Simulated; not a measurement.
# Ba3Re: a trial structure relaxed

Where does Ba3Re go from the start given, anti-BiF3 (D0_3) type (Fm-3m, No. 225)?

Computed with an electronic-structure code (DFT PBE, scalar-relativistic, plane waves, PAW, unless a step's input says otherwise).

1 further run of the same task is left out (it didn't finish).

**1. The system as given**

The structure is cubic, space group Fm-3m (No. 225). The conventional cell has a = 8.349 Å, b = 8.349 Å, c = 8.349 Å, α = 90.00°, β = 90.00°, γ = 90.00°. Ba (site symmetry m-3m) has 8 Ba at 3.62 Å as nearest neighbours. Around Ba (site symmetry -43m) lie 4 Ba at 3.62 Å and 4 Re at 3.62 Å. Re (site symmetry m-3m) has 8 Ba at 3.62 Å as nearest neighbours.

Structure file:

```
Ba Re
1.0
     0.00000    4.17432    4.17432
     4.17432    0.00000    4.17432
     4.17432    4.17432    0.00000
Ba Re
3 1
Direct
  0.50000 0.50000 0.50000
  0.25000 0.25000 0.25000
  0.75000 0.75000 0.75000
  0.00000 0.00000 0.00000
```

**2. Quick check of gap, pressure and forces**

File input.yaml:

```yaml
crystal:
  lattice:
    - [0.0, 4.1743205191, 4.1743205191]
    - [4.1743205191, 0.0, 4.1743205191]
    - [4.1743205191, 4.1743205191, 0.0]
  atoms:
    - { symbol: Ba, position: [0.5, 0.5, 0.5] }
    - { symbol: Ba, position: [0.25, 0.25, 0.25] }
    - { symbol: Ba, position: [0.75, 0.75, 0.75] }
    - { symbol: Re, position: [0.0, 0.0, 0.0] }
basis:
  ecutwfc: 420
kpoints:
  mp_grid: { grid: [4, 4, 4] }
hamiltonian:
  xc: pbe
scf:
  occupations: { method: gaussian, width: 0.1 }
  lower_state_search: "off"
output:
  forces: true
  stress: true
  eigenvalues: true
```

The run is started by

```sh
> dft run input.yaml --threads 1 --pin off --max-ram 2560MiB --backend cpu --events-out ev --progress --plain --runs-dir out
```

Log (excerpt; [...] marks lines left out):

```text
[...]
SCF converged after 8 iterations
Free energy (F): -28712.468747 eV
[...]
E sigma→0 (E₀):  -28712.443958 eV
Entropy (-TS):   -0.049577 eV (-12.394 meV/atom)
Fermi energy:    10.142213 eV
[...]
--- Forces (eV/Å), atoms counted from 1 ---
  atom   1  Ba     0.00000000     0.00000000     0.00000000
  atom   2  Ba     0.00000000    -0.00000000     0.00000000
  atom   3  Ba     0.00000000     0.00000000     0.00000000
  atom   4  Re    -0.00000000    -0.00000000     0.00000000
[...]
--- Stress (GPa, compression-positive) ---
       -1.946389      -0.000000       0.000000
        0.000000      -1.946389       0.000000
       -0.000000       0.000000      -1.946389
  P = ⅓ Tr σ = -1.9464 GPa (-19.464 kbar)
--- Band table (eV; the first three rows and the last of 8) ---
  k-point 0: bands = ["-68.6325", "-30.5022", "-30.5022", "-30.5022", "-18.4315", "-17.5626", "-17.5234", "-3.8823", "-3.8823", "-3.8823", "-3.1207", "-3.1207", "-3.1207", "-2.4924", "-2.4924", "-2.4924", "6.6258", "8.6998", "8.6998", "10.2137", "10.2137", "10.2137", "10.7250", "10.7250", [...]
[...]
```

Run time: 1.4 s. Hardware: 1 thread of Intel Xeon 6975P-C (Granite Rapids), shared host; peak memory 0.41 GiB.

The probe gives pressure -1.9 GPa, largest force 0.00 eV/Å, gap on this mesh none (metal). The gap decides the next run's mesh: 10×10×10 points.

**3. Relaxing cell and atoms**

input.yaml: that of step 2 with these lines changed.

```diff
@@ -13,3 +13,3 @@
 kpoints:
-  mp_grid: { grid: [4, 4, 4] }
+  mp_grid: { grid: [10, 10, 10] }
 hamiltonian:
@@ -18,3 +18,2 @@
   occupations: { method: gaussian, width: 0.1 }
-  lower_state_search: "off"
 output:
@@ -23 +22,6 @@
   eigenvalues: true
+relax:
+  adjacent_minimum: "off"
+  f_tol: 0.01
+  max_steps: 80
+  cell: { stress_tol: 0.05 }
```

The run is started by

```sh
> dft run input.yaml --threads 1 --pin off --max-ram 2560MiB --backend cpu --events-out ev --progress --plain --runs-dir out
```

Log:

```text
Warning: RAYON_NUM_THREADS=1 ignored (pool sized by the plan → 1); use --threads N
Engine: dft, x86_64-unknown-linux-gnu
Pseudopotentials: kind: paw
Pseudopotential: Ba, paw, valence charge 10, recommended cutoff 420 eV (normal), Ba.paw
Pseudopotential: Re, paw, valence charge 15, recommended cutoff 420 eV (normal), Re.paw
Functional definition: PBE
  parameter kappa = 0.804
  parameter beta = 0.06672455060314922
  exchange = pbe_x(kappa = kappa, mu = beta*pi^2/3)
  correlation = pbe_c(beta = beta)
Crystal: 4 atoms, lattice volume = 145.475 Å³
Basis set: ecut = 420 eV, 2741 PW (Γ), exchange–correlation on 80×80×80 points (8 copies of the dense FFT grid, shifted against one another)
Bands: 27, of which v1, the nominal top of the filled ones, is band 23 counted from 1 (22 counted from 0)
Symmetry: 48 space group operations
Space group: Fm-3m (ITA 225), of the structure as read, at distance tolerance 5.3e-5 Å
k-points: 47 of 1000
Non-local potential: Ba, projectors of the file, l = 0: 3, l = 1: 2, l = 2: 2, l = 3: 2
Non-local potential: Re, projectors of the file, l = 0: 3, l = 1: 2, l = 2: 2, l = 3: 1
PAW form: soft (Blöchl's): semilocal exchange-correlation on the pseudo side does not see the compensation charge
PAW one-centre angular grid: Ba, 194 points (default); XC on 64 Gauss nodes
PAW one-centre angular grid: Re, 590 points (default); XC on 64 Gauss nodes
Initial density: superposition of atomic densities (neutral atoms: chi_scale 0, normalization atom), corrected by the library's trained network
Initial wavefunctions: pseudopotential atomic-orbital guess
Functional: x = pbe(κ = 0.804, μ = 0.2195149727645171), c = pbe(β = 0.06672455060314922)
SCF iter   1: F=—  HF=-28712.535893 eV  |F-HF|=—  |Δ(HF+E_count)|=         —  Δρ=1.14e-2  dr2=5.45e-1  ethr=1.77e-3  ⟨swp⟩=6.9  Hψ=5985  notcnv=0
preconditioner: auto → Kerker (q_TF=auto, 2.244 Å⁻¹)  [metal: Δε(μ)=0.016 eV  Ē_g=9.024 eV  σ=0.100 eV  W_gap=0.09  n_scr=26 (ndim 8)  ℏωp=17.1 eV  f_vac=0.000  D(μ)=6.72/eV (n_scr^D=58)]
SCF iter   2: F=—  HF=-28712.506392 eV  |F-HF|=—  |Δ(HF+E_count)|=   2.95e-2  Δρ=3.80e-3  dr2=5.23e-2  ethr=1.21e-3  ⟨swp⟩=1.1  Hψ=1649  notcnv=0
SCF iter   3: F=—  HF=-28712.503564 eV  |F-HF|=—  |Δ(HF+E_count)|=   2.83e-3  Δρ=6.19e-4  dr2=1.02e-3  ethr=1.16e-4  ⟨swp⟩=2.2  Hψ=2254  notcnv=0
SCF iter   4: F=—  HF=-28712.503665 eV  |F-HF|=—  |Δ(HF+E_count)|=   1.01e-4  Δρ=3.78e-4  dr2=4.78e-4  ethr=2.27e-6  ⟨swp⟩=2.0  Hψ=2337  notcnv=0
SCF iter   5: F=—  HF=-28712.503632 eV  |F-HF|=—  |Δ(HF+E_count)|=   3.38e-5  Δρ=4.54e-5  dr2=3.93e-6  ethr=1.06e-6  ⟨swp⟩=2.0  Hψ=1443  notcnv=0
SCF iter   6: F=—  HF=-28712.503638 eV  |F-HF|=—  |Δ(HF+E_count)|=   6.66e-6  Δρ=9.93e-6  dr2=2.07e-7  ethr=8.72e-9  ⟨swp⟩=2.3  Hψ=2361  notcnv=0
SCF iter   7: F=-28712.503638 eV  HF=-28712.503638 eV  |F-HF|=5.33e-8  |Δ(HF+E_count)|=   1.72e-8  Δρ=4.66e-6  dr2=6.72e-8  ethr=2.22e-10  ⟨swp⟩=8.6  Hψ=6389  notcnv=0
SCF 1 converged in 7 iterations: F = -28712.503638 eV  dr2 = 6.72e-8
relax step   1: F+E_penalty+E_count = -28712.50363826 eV  Δ(F+E_penalty+E_count) = +0.000e0 eV  max|allowed force component| = 2.024e-18 eV/Å  Δτ_max = 0.0000 Å  P = -1.988 GPa  Ω = 145.475 Å³  (7 SCF iters, dr2 threshold 1.00e-7 eV, accepted)
Crystal: 4 atoms, lattice volume = 137.605 Å³
Basis set: ecut = 420 eV, 2733 PW (Γ), exchange–correlation on 80×80×80 points (8 copies of the dense FFT grid, shifted against one another)
Initial density: handed on by an earlier stage of this run
Initial wavefunctions: those handed on with the density
iter 1 solved again at ethr=6.22e-4 eV; its pass at ethr=3.10e-3 eV (dr2=2.80e-1 eV) is discarded
SCF iter   1: F=—  HF=-28712.598310 eV  |F-HF|=—  |Δ(HF+E_count)|=         —  Δρ=8.39e-3  dr2=2.84e-1  ethr=6.22e-4  ⟨swp⟩=1.0  Hψ=6770  notcnv=0
preconditioner: auto → Kerker (q_TF=auto, 2.265 Å⁻¹)  [metal: Δε(μ)=0.038 eV  Ē_g=9.039 eV  σ=0.100 eV  W_gap=0.21  n_scr=26 (ndim 8)  ℏωp=17.6 eV  f_vac=0.000  D(μ)=5.27/eV (n_scr^D=50)]
SCF iter   2: F=—  HF=-28712.580520 eV  |F-HF|=—  |Δ(HF+E_count)|=   1.78e-2  Δρ=2.83e-3  dr2=2.73e-2  ethr=6.22e-4  ⟨swp⟩=1.0  Hψ=1270  notcnv=0
SCF iter   3: F=—  HF=-28712.578475 eV  |F-HF|=—  |Δ(HF+E_count)|=   2.05e-3  Δρ=5.00e-4  dr2=4.00e-4  ethr=6.06e-5  ⟨swp⟩=2.0  Hψ=2060  notcnv=0
SCF iter   4: F=—  HF=-28712.578429 eV  |F-HF|=—  |Δ(HF+E_count)|=   4.64e-5  Δρ=2.30e-4  dr2=1.78e-4  ethr=8.89e-7  ⟨swp⟩=2.0  Hψ=2271  notcnv=0
SCF iter   5: F=—  HF=-28712.578418 eV  |F-HF|=—  |Δ(HF+E_count)|=   1.04e-5  Δρ=2.36e-5  dr2=7.33e-7  ethr=3.96e-7  ⟨swp⟩=2.0  Hψ=1660  notcnv=0
SCF iter   6: F=-28712.578419 eV  HF=-28712.578419 eV  |F-HF|=6.52e-9  |Δ(HF+E_count)|=   2.63e-7  Δρ=4.56e-6  dr2=2.71e-8  ethr=8.89e-10  ⟨swp⟩=8.7  Hψ=6935  notcnv=0
SCF 2 converged in 6 iterations: F = -28712.578419 eV  dr2 = 2.71e-8
relax step   2: F+E_penalty+E_count = -28712.57841868 eV  Δ(F+E_penalty+E_count) = -7.478e-2 eV  max|allowed force component| = 1.995e-17 eV/Å  Δτ_max = 0.0000 Å  P = -0.966 GPa  Ω = 137.605 Å³  energy of the carried Pulay correction = +6.521e-4 eV  (6 SCF iters, dr2 threshold 4.00e-7 eV, accepted)
Crystal: 4 atoms, lattice volume = 130.917 Å³
Basis set: ecut = 420 eV, 2637 PW (Γ), exchange–correlation on 80×80×80 points (8 copies of the dense FFT grid, shifted against one another)
iter 1 solved again at ethr=3.90e-4 eV; its pass at ethr=3.10e-3 eV (dr2=1.75e-1 eV) is discarded
SCF iter   1: F=—  HF=-28712.608981 eV  |F-HF|=—  |Δ(HF+E_count)|=         —  Δρ=6.97e-3  dr2=1.78e-1  ethr=3.90e-4  ⟨swp⟩=1.0  Hψ=6798  notcnv=0
preconditioner: auto → Kerker (q_TF=auto, 2.283 Å⁻¹)  [metal: Δε(μ)=0.008 eV  Ē_g=9.078 eV  σ=0.100 eV  W_gap=0.05  n_scr=26 (ndim 8)  ℏωp=18.1 eV  f_vac=0.000  D(μ)=4.67/eV (n_scr^D=26)]
SCF iter   2: F=—  HF=-28712.597049 eV  |F-HF|=—  |Δ(HF+E_count)|=   1.19e-2  Δρ=2.48e-3  dr2=1.88e-2  ethr=3.90e-4  ⟨swp⟩=1.0  Hψ=1270  notcnv=0
SCF iter   3: F=—  HF=-28712.595354 eV  |F-HF|=—  |Δ(HF+E_count)|=   1.69e-3  Δρ=4.55e-4  dr2=3.13e-4  ethr=4.18e-5  ⟨swp⟩=2.0  Hψ=2203  notcnv=0
SCF iter   4: F=—  HF=-28712.595304 eV  |F-HF|=—  |Δ(HF+E_count)|=   5.03e-5  Δρ=1.95e-4  dr2=1.19e-4  ethr=6.97e-7  ⟨swp⟩=2.0  Hψ=2204  notcnv=0
SCF iter   5: F=—  HF=-28712.595296 eV  |F-HF|=—  |Δ(HF+E_count)|=   8.46e-6  Δρ=2.09e-5  dr2=5.00e-7  ethr=2.65e-7  ⟨swp⟩=2.0  Hψ=1775  notcnv=0
SCF iter   6: F=-28712.595296 eV  HF=-28712.595296 eV  |F-HF|=7.35e-9  |Δ(HF+E_count)|=   2.02e-7  Δρ=3.90e-6  dr2=1.66e-8  ethr=8.89e-10  ⟨swp⟩=8.2  Hψ=6615  notcnv=0
SCF 3 converged in 6 iterations: F = -28712.595296 eV  dr2 = 1.66e-8
relax step   3: F+E_penalty+E_count = -28712.59529572 eV  Δ(F+E_penalty+E_count) = -1.688e-2 eV  max|allowed force component| = 7.517e-18 eV/Å  Δτ_max = 0.0000 Å  P = +0.242 GPa  Ω = 130.917 Å³  energy of the carried Pulay correction = +1.236e-3 eV  (6 SCF iters, dr2 threshold 4.00e-7 eV, accepted)
Crystal: 4 atoms, lattice volume = 132.202 Å³
iter 1 solved again at ethr=1.33e-5 eV; its pass at ethr=3.10e-3 eV (dr2=5.99e-3 eV) is discarded
SCF iter   1: F=—  HF=-28712.596598 eV  |F-HF|=—  |Δ(HF+E_count)|=         —  Δρ=1.37e-3  dr2=6.92e-3  ethr=1.33e-5  ⟨swp⟩=1.7  Hψ=6304  notcnv=0
preconditioner: auto → Kerker (q_TF=auto, 2.280 Å⁻¹)  [metal: Δε(μ)=0.038 eV  Ē_g=9.105 eV  σ=0.100 eV  W_gap=0.21  n_scr=26 (ndim 8)  ℏωp=18.0 eV  f_vac=0.000  D(μ)=4.62/eV (n_scr^D=26)]
SCF iter   2: F=—  HF=-28712.596152 eV  |F-HF|=—  |Δ(HF+E_count)|=   4.46e-4  Δρ=4.65e-4  dr2=6.51e-4  ethr=1.33e-5  ⟨swp⟩=1.1  Hψ=1276  notcnv=0
SCF iter   3: F=—  HF=-28712.596076 eV  |F-HF|=—  |Δ(HF+E_count)|=   7.63e-5  Δρ=1.08e-4  dr2=2.01e-5  ethr=1.45e-6  ⟨swp⟩=1.9  Hψ=1535  notcnv=0
SCF iter   4: F=—  HF=-28712.596073 eV  |F-HF|=—  |Δ(HF+E_count)|=   2.76e-6  Δρ=1.51e-5  dr2=4.53e-7  ethr=4.46e-8  ⟨swp⟩=2.0  Hψ=2241  notcnv=0
SCF iter   5: F=—  HF=-28712.596073 eV  |F-HF|=—  |Δ(HF+E_count)|=   5.56e-8  Δρ=7.49e-6  dr2=1.86e-7  ethr=1.01e-9  ⟨swp⟩=2.1  Hψ=2342  notcnv=0
SCF iter   6: F=-28712.596073 eV  HF=-28712.596073 eV  |F-HF|=6.22e-9  |Δ(HF+E_count)|=   7.36e-9  Δρ=1.66e-6  dr2=8.20e-9  ethr=3.24e-10  ⟨swp⟩=4.7  Hψ=4824  notcnv=0
SCF 4 converged in 6 iterations: F = -28712.596073 eV  dr2 = 8.20e-9
relax step   4: F+E_penalty+E_count = -28712.59607301 eV  Δ(F+E_penalty+E_count) = -7.773e-4 eV  max|allowed force component| = 8.095e-18 eV/Å  Δτ_max = 0.0000 Å  P = -0.017 GPa  Ω = 132.202 Å³  energy of the carried Pulay correction = +1.121e-3 eV  (6 SCF iters, dr2 threshold 1.46e-7 eV, accepted)
Initial wavefunctions: pseudopotential atomic-orbital guess (no wavefunctions were taken with the density)
iter 1 solved again at ethr=4.36e-7 eV; its pass at ethr=3.10e-3 eV (dr2=1.96e-4 eV) is discarded
SCF iter   1: F=—  HF=-28712.594958 eV  |F-HF|=—  |Δ(HF+E_count)|=         —  Δρ=1.25e-4  dr2=2.81e-6  ethr=4.36e-7  ⟨swp⟩=3.1  Hψ=10037  notcnv=0
preconditioner: auto → Kerker (q_TF=auto, 2.280 Å⁻¹)  [metal: Δε(μ)=0.029 eV  Ē_g=9.102 eV  σ=0.100 eV  W_gap=0.16  n_scr=26 (ndim 8)  ℏωp=18.0 eV  f_vac=0.000  D(μ)=4.63/eV (n_scr^D=26)]
SCF iter   2: F=—  HF=-28712.594956 eV  |F-HF|=—  |Δ(HF+E_count)|=   1.59e-6  Δρ=6.29e-5  dr2=6.64e-7  ethr=6.24e-9  ⟨swp⟩=2.4  Hψ=2013  notcnv=0
SCF iter   3: F=—  HF=-28712.594956 eV  |F-HF|=—  |Δ(HF+E_count)|=   2.37e-7  Δρ=3.50e-6  dr2=9.83e-9  ethr=1.47e-9  ⟨swp⟩=2.2  Hψ=2314  notcnv=0
SCF iter   4: F=—  HF=-28712.594956 eV  |F-HF|=—  |Δ(HF+E_count)|=   1.89e-9  Δρ=3.79e-7  dr2=1.14e-10  ethr=2.18e-11  ⟨swp⟩=2.3  Hψ=2252  notcnv=0
iter 5 did not close the SCF: its close was put off for the readings that it lacked (scf_convergence_deferred on its scf_iter line)
SCF iter   5: F=-28712.594956 eV  HF=-28712.594956 eV  |F-HF|=1.09e-11  |Δ(HF+E_count)|=    0.00e0  Δρ=1.42e-7  dr2=3.37e-11  ethr=1.00e-12  ⟨swp⟩=1.9  Hψ=1340  notcnv=0
SCF iter   6: F=-28712.594956 eV  HF=-28712.594956 eV  |F-HF|=7.28e-12  |Δ(HF+E_count)|=    0.00e0  Δρ=2.48e-8  dr2=2.27e-12  ethr=1.00e-12  ⟨swp⟩=5.1  Hψ=5118  notcnv=0
SCF 5 converged in 6 iterations: F = -28712.594956 eV  dr2 = 2.27e-12
relax step   5: F+E_penalty+E_count = -28712.59495631 eV  Δ(F+E_penalty+E_count) = +1.117e-3 eV  max|allowed force component| = 8.674e-18 eV/Å  Δτ_max = 0.0000 Å  P = -0.018 GPa  Ω = 132.202 Å³  stress off target by 1.78e-2 GPa  SCF on the basis re-selected at this cell (its energy is not comparable with the rows above)  (6 SCF iters)
basis re-selected at this cell: Δ(F+E_penalty+E_count) = +1.117e-3 eV, ΔP = -0.001 GPa vs the last step (what re-selecting the basis moved, of the pressure what is left beyond the Pulay correction that the steps carried, after the strain that the cell walked since its last selection, with what the two solves' SCF thresholds leave and, on support functions, any second-order correction that the steps lacked; it is no measure of the basis error at this ecutwfc). This SCF's stress stands 1.78e-2 GPa from its target on what of the cell is left free (relax.cell.stress_tol is 5.00e-2 GPa) and its largest allowed force component is 8.67e-18 eV/Å (relax.f_tol is 1.00e-2 eV/Å): within both
SCF converged after 6 iterations
Free energy (F): -28712.594956 eV
Harris-Foulkes:  -28712.594956 eV  (|F-HF|=7.28e-12)
Internal energy: -28712.571797 eV  (E = F + TS)
E sigma→0 (E₀):  -28712.583377 eV
Entropy (-TS):   -0.023160 eV (-5.790 meV/atom)
Fermi energy:    11.377183 eV
--- Per-component energies (eV) ---
  E_band       = -306.324136
  E_kinetic    = 1045.136191
  E_local      = -2181.122463  (includes V_loc(G=0)·N_el)
  E_nonlocal   = 228.862899
  E_hartree    = 780.588626
  E_xc         = -905.062654
  E_vxc        = -707.795321  (∫ρ·V_xc dr)
  E_paw        = -24338.767936  (= ΣΔE_a)
  E_vpaw       = -252.582648  (= ΣTr[D̂ρ^β])
  E_aug_tail   = -0.000083  (compensation charges beyond the density's cutoff)
  E_ewald      = -3342.206378
  E_smearing   = -0.023160  (= −TS)
  E_closure    = 0.000000  (closes the sum)
  Σ components = -28712.594956   (vs F -28712.594956, Δ=0.00e0)
--- Forces (eV/Å), atoms counted from 1 ---
  atom   1  Ba     0.00000000    -0.00000000    -0.00000000
  atom   2  Ba    -0.00000000     0.00000000     0.00000000
  atom   3  Ba     0.00000000    -0.00000000    -0.00000000
  atom   4  Re    -0.00000000     0.00000000    -0.00000000
  max |Σ_I F_I| component: 1.16e-18 eV/Å
--- Stress (GPa, compression-positive) ---
       -0.017774       0.000000       0.000000
        0.000000      -0.017774       0.000000
        0.000000       0.000000      -0.017774
  P = ⅓ Tr σ = -0.0178 GPa (-0.178 kbar)
--- Band table (eV; the first three rows and the last of 47) ---
  k-point 0: bands = ["-67.3355", "-29.2165", "-29.2165", "-29.2165", "-17.1595", "-16.1894", "-16.1528", "-2.6818", "-2.6818", "-2.6818", "-1.9003", "-1.9003", "-1.9003", "-1.0544", "-1.0544", "-1.0544", "7.8098", "9.6355", "9.6355", "11.4809", "11.4809", "11.4809", "11.9756", "11.9756", "11.9756", "13.5339", "13.5339"]
  k-point 1: bands = ["-67.3355", "-29.2165", "-29.2165", "-29.2165", "-17.1528", "-16.1937", "-16.1566", "-2.7107", "-2.7034", "-2.7034", "-1.8716", "-1.8716", "-1.8207", "-1.1073", "-1.0594", "-1.0594", "7.9371", "9.7188", "9.7188", "11.2818", "11.4264", "11.4264", "11.9217", "11.9500", "11.9500", "13.5333", "13.5333"]
  k-point 2: bands = ["-67.3355", "-29.2166", "-29.2165", "-29.2165", "-17.1350", "-16.2046", "-16.1672", "-2.7560", "-2.7542", "-2.7542", "-1.8025", "-1.8025", "-1.6464", "-1.2379", "-1.0723", "-1.0723", "8.2687", "9.9579", "9.9579", "10.8961", "11.3080", "11.3080", "11.8572", "11.8715", "11.8715", "13.2944", "13.2944"]
  k-point 46: bands = ["-67.3355", "-29.2166", "-29.2166", "-29.2165", "-17.0598", "-16.2389", "-16.2224", "-3.1024", "-2.8662", "-2.6636", "-1.9610", "-1.2823", "-1.2541", "-1.2336", "-1.1975", "-1.1843", "8.8670", "10.3328", "10.4431", "10.6704", "11.1381", "11.1542", "11.4893", "11.9227", "12.6630", "12.7792", "12.8292"]
--- Relaxed structure (4 steps of the walk, 4 accepted, 1 SCFs on fresh bases) ---
  F+E_penalty+E_count = -28712.59495631 eV   max|allowed force component| = 8.674e-18 eV/Å   (the final SCF, on the basis selected at the relaxed cell)
  cell:  # Å, volume = 132.2020 Å³
    - [4.050820766151994e-33, 4.0433006738733335, 4.0433006738733335]
    - [4.0433006738733335, -2.8437549968748336e-33, 4.0433006738733335]
    - [4.0433006738733335, 4.0433006738733335, -1.8756343106246717e-33]
  atoms:
    - { symbol: Ba, position: [0.5, 0.5, 0.5] }
    - { symbol: Ba, position: [0.25, 0.25, 0.25] }
    - { symbol: Ba, position: [0.75, 0.75, 0.75] }
    - { symbol: Re, position: [-1.6480250476658472e-35, 2.036071726884997e-35, 4.44601619768143e-35] }
```

It took 27 s on 1 thread of Intel Xeon 6975P-C (Granite Rapids), shared host; peak memory 0.52 GiB.

Relaxation path:

| step | energy from step 1 (eV/cell) | largest force component (eV/Å) | pressure (GPa) | volume (Å³) |
| --- | --- | --- | --- | --- |
| 1 | 0.0000 | 0.0000 | -1.99 | 145.47 |
| 2 | -0.0748 | 0.0000 | -0.97 | 137.61 |
| 3 | -0.0917 | 0.0000 | 0.24 | 130.92 |
| 4 | -0.0924 | 0.0000 | -0.02 | 132.20 |
| 5 | -0.0913 | 0.0000 | -0.02 | 132.20 |

Step 1 is the start. Step 5 repeats the geometry before it on a plane-wave basis chosen anew for that cell, so its energy need not be comparable with the rows above.

Lengths and angles in the start's conventional setting:

|  | before | after | change |
| --- | --- | --- | --- |
| a (Å) | 8.349 | 8.087 | -3.1 % |
| b (Å) | 8.349 | 8.087 | -3.1 % |
| c (Å) | 8.349 | 8.087 | -3.1 % |
| volume (Å³/atom) | 36.37 | 33.05 | -9.1 % |
| shortest distance (Å) | 3.615 | 3.502 | -3.1 % |
| space group (0.01 Å) | Fm-3m | Fm-3m | same |

Forces and stress were held to the start's 48 operations: a distortion of lower symmetry was not tested.

**4. Changed: occupations.method methfessel_paxton, occupations.width 0.05, lower_state_search off**

File input.yaml:

```yaml
crystal:
  lattice:
    - [0.0, 4.0433006739, 4.0433006739]
    - [4.0433006739, 0.0, 4.0433006739]
    - [4.0433006739, 4.0433006739, 0.0]
  atoms:
    - { symbol: Ba, position: [0.5, 0.5, 0.5] }
    - { symbol: Ba, position: [0.25, 0.25, 0.25] }
    - { symbol: Ba, position: [0.75, 0.75, 0.75] }
    - { symbol: Re, position: [0.0, 0.0, 0.0] }
basis:
  ecutwfc: 420
kpoints:
  mp_grid: { grid: [10, 10, 10] }
hamiltonian:
  xc: pbe
scf:
  occupations: { method: methfessel_paxton, width: 0.05 }
  lower_state_search: "off"
output:
  forces: true
  eigenvalues: true
  stress: true
```

The run is started by

```sh
> dft run input.yaml --threads 1 --pin off --max-ram 2560MiB --backend cpu --events-out ev --progress --plain --runs-dir out
```

Log (excerpt; [...] marks lines left out):

```text
Warning: RAYON_NUM_THREADS=1 ignored (pool sized by the plan → 1); use --threads N
[...]
[... 4 set-up lines as earlier in the session ...]
[...]
Crystal: 4 atoms, lattice volume = 132.202 Å³
Basis set: ecut = 420 eV, 2637 PW (Γ), exchange–correlation on 80×80×80 points (8 copies of the dense FFT grid, shifted against one another)
Bands: 27, of which v1, the nominal top of the filled ones, is band 23 counted from 1 (22 counted from 0)
[... 1 set-up line as earlier in the session ...]
Space group: Fm-3m (ITA 225), of the structure as read, at distance tolerance 5.1e-5 Å
k-points: 47 of 1000
[...]
SCF iter   1: F=—  HF=-28712.613864 eV  |F-HF|=—  |Δ(HF+E_count)|=         —  Δρ=1.07e-2  dr2=3.92e-1  ethr=1.77e-3  ⟨swp⟩=7.2  Hψ=6212  notcnv=0
[...]
SCF converged after 7 iterations
Stability not checked: this state was not tested for a lower state beside it, because cold or Methfessel-Paxton smearing, or corrected tetrahedra, fill the levels in a way that the test cannot read (fill_not_monotonic; see scf.lower_state_search)
Free energy (F): -28712.583820 eV
[...]
E sigma→0 (E₀):  -28712.583926 eV
Entropy (-TS):   0.000424 eV (0.106 meV/atom)
Fermi energy:    11.368754 eV
[...]
--- Forces (eV/Å), atoms counted from 1 ---
  atom   1  Ba     0.00000000    -0.00000000     0.00000000
  atom   2  Ba     0.00000000     0.00000000     0.00000000
  atom   3  Ba    -0.00000000     0.00000000     0.00000000
  atom   4  Re    -0.00000000    -0.00000000    -0.00000000
[...]
--- Stress (GPa, compression-positive) ---
       -0.041829      -0.000000       0.000000
       -0.000000      -0.041829      -0.000000
       -0.000000       0.000000      -0.041829
  P = ⅓ Tr σ = -0.0418 GPa (-0.418 kbar)
--- Band table (eV; the first three rows and the last of 47) ---
[... band rows left out ...]
[...]
```

Run time: 4.9 s. Hardware: 1 thread of Intel Xeon 6975P-C (Granite Rapids), shared host; peak memory 0.48 GiB.

| run | ending | energy change | pressure (GPa) | gap (eV) | force (eV/Å) | cycles | time |
| --- | --- | --- | --- | --- | --- | --- | --- |
| step 3 | converged | 0 | 0.0 | 0.00 | 0.00 | - | 27 s |
| variant | converged | -0.1 meV/atom (σ→0) | 0.0 | 0.00 | 0.00 | 7 | 4.9 s |

Changing the smearing and search for lower states hardly moves the energy: -0.1 meV/atom.

[end of part 1 of 2]
